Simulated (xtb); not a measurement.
# CH3AlClF (SMILES [CH3][Al]([F])[Cl]): GFN1-xTB

Wanted: a structure relaxation of CH3AlClF. 

The calculation is run with xtb 6.7.1.

5 further runs of the same task are left out: 5 set aside as unsound or not needed.

## Step 1: The structure to begin with

CH3AlClF: 7 atoms, total charge 0, spin state singlet. SMILES: `[CH3][Al]([F])[Cl]`. All atoms were displaced at random from a relaxed shape. The run starts from this shape.

Bond lengths: C1–Al2 2.021 Å, Al2–F3 1.610 Å, Al2–Cl4 2.086 Å, C1–H5 1.055 Å, C1–H6 1.060 Å, C1–H7 0.989 Å. Angles: C1–Al2–F3 122.7°, C1–Al2–Cl4 125.1°, F3–Al2–Cl4 112.1°, Al2–C1–H5 115.9°, Al2–C1–H6 108.5°, Al2–C1–H7 111.9°, H5–C1–H6 106.8°, H5–C1–H7 108.2°, H6–C1–H7 104.8°.

## Step 2: A geometry optimisation at GFN1-xTB

Input file .CHRG:

```
0
```

Input file .UHF:

```
0
```

Input file input.xyz:

```xyz
7

C     -0.14086     0.97791    -0.18288
Al     0.14399    -0.97372     0.25931
F      1.32866    -1.48265     1.22396
Cl    -0.96134    -2.55663    -0.53063
H     -0.94719     1.19113    -0.82853
H     -0.32290     1.50497     0.71887
H      0.67374     1.39358    -0.55881
```

Run with:

```
xtb input.xyz --gfn 1 --opt tight | tee xtb.out
```

Output:

```text
* xtb version 6.7.1
[...]
          :  # basis functions                  34          :
[...]
          :  # electrons                        24          :
[...]
          :  Hamiltonian                  GFN1-xTB          :
[...]
          :  net charge                          0          :
          :  unpaired electrons                  0          :
[...]
   *** convergence criteria satisfied after 10 iterations ***
[...]
   *** GEOMETRY OPTIMIZATION CONVERGED AFTER 8 ITERATIONS ***
[...]
   *** convergence criteria satisfied after 3 iterations ***
[...]
         ::                     SUMMARY                     ::
         :::::::::::::::::::::::::::::::::::::::::::::::::::::
         :: total energy             -14.552880660981 Eh    ::
         :: gradient norm              0.000149204936 Eh/a0 ::
         :: HOMO-LUMO gap              5.147656781161 eV    ::
         ::.................................................::
         :: SCC energy               -14.626115418176 Eh    ::
         :: -> electrostatic           0.030628258831 Eh    ::
         :: repulsion energy           0.075030772810 Eh    ::
         :: dispersion energy         -0.001796015615 Eh    ::
         :: halogen bond corr.         0.000000000000 Eh    ::
         :: add. restraining           0.000000000000 Eh    ::
         :: total charge               0.000000000000 e     ::
         :::::::::::::::::::::::::::::::::::::::::::::::::::::
[...]
        12        2.0000           -0.4575076             -12.4494 (HOMO)
        13                         -0.2683346              -7.3018 (LUMO)
[...]
     #   Z sym  total        # sym  WBO       # sym  WBO       # sym  WBO
 ---------------------------------------------------------------------------
     1   6 C    3.976 --     2 Al   0.993     5 H    0.943     7 H    0.935
                             6 H    0.935     4 Cl   0.114
     2  13 Al   3.448 --     4 Cl   1.263     3 F    1.038     1 C    0.993
     3   9 F    1.137 --     2 Al   1.038
     4  17 Cl   1.421 --     2 Al   1.263     1 C    0.114
     5   1 H    0.997 --     1 C    0.943
     6   1 H    0.994 --     1 C    0.935
     7   1 H    0.994 --     1 C    0.935
 ---------------------------------------------------------------------------
[...]
          | TOTAL ENERGY              -14.552880660981 Eh   |
          | GRADIENT NORM               0.000149204936 Eh/α |
          | HOMO-LUMO GAP               5.147656781161 eV   |
           -------------------------------------------------
[...]
```

Standard error:

```text
normal termination of xtb
```

It also wrote xtbopt.xyz:

```text
7
 energy: -14.552880660981 gnorm: 0.000149204936 xtb: 6.7.1
C           -0.13768643061765        0.95603208038495       -0.14812121467146
Al           0.10330411907188       -0.94054972491447        0.20116756427099
F            1.32080686822535       -1.39946764590931        1.22129619345591
Cl          -0.97439154851027       -2.56070547744988       -0.53698596153279
H           -0.97162017219574        1.13212116183735       -0.83117985188727
H           -0.33493308709980        1.48919276989011        0.78592038329562
H            0.76862025112624        1.37796683616124       -0.59080711293099
```

It took 0.16 s on 1 thread of Intel Xeon at 2.70GHz, shared host.

Steps, from the record of the run:

```
step  energy from the first frame kept (eV)
   0                                 0.0000
   1                                -0.3092
   2                                -0.3378
   3                                -0.3413
   4                                -0.3424
   5                                -0.3428
   6                                -0.3429
   7                                -0.3429
```

After the run. Bond lengths: C1–Al2 1.943 Å, Al2–F3 1.653 Å, Al2–Cl4 2.081 Å, C1–H5 1.092 Å, C1–H6 1.093 Å, C1–H7 1.093 Å. Angles: C1–Al2–F3 118.2°, C1–Al2–Cl4 129.2°, F3–Al2–Cl4 112.6°, Al2–C1–H5 111.4°, Al2–C1–H6 110.2°, Al2–C1–H7 110.3°, H5–C1–H6 108.5°, H5–C1–H7 108.5°, H6–C1–H7 107.9°.

## Step 3: Outcome

At GFN1-xTB:

| quantity | value |
| --- | --- |
| total energy at the end | -14.55288 Eh |
| dipole moment | 4.05 D |
| HOMO energy | -12.45 eV |
| LUMO energy | -7.30 eV |
| HOMO–LUMO gap | 5.15 eV |
| dispersion energy | -4.72 kJ/mol |

What this shows: At the final geometry: Bond lengths: C1–Al2 1.943 Å, Al2–F3 1.653 Å, Al2–Cl4 2.081 Å, C1–H5 1.092 Å, C1–H6 1.093 Å, C1–H7 1.093 Å. Angles: C1–Al2–F3 118.2°, C1–Al2–Cl4 129.2°, F3–Al2–Cl4 112.6°, Al2–C1–H5 111.4°, Al2–C1–H6 110.2°, Al2–C1–H7 110.3°, H5–C1–H6 108.5°, H5–C1–H7 108.5°, H6–C1–H7 107.9°. The optimisation took 8 steps and changed the energy by -0.343 eV.
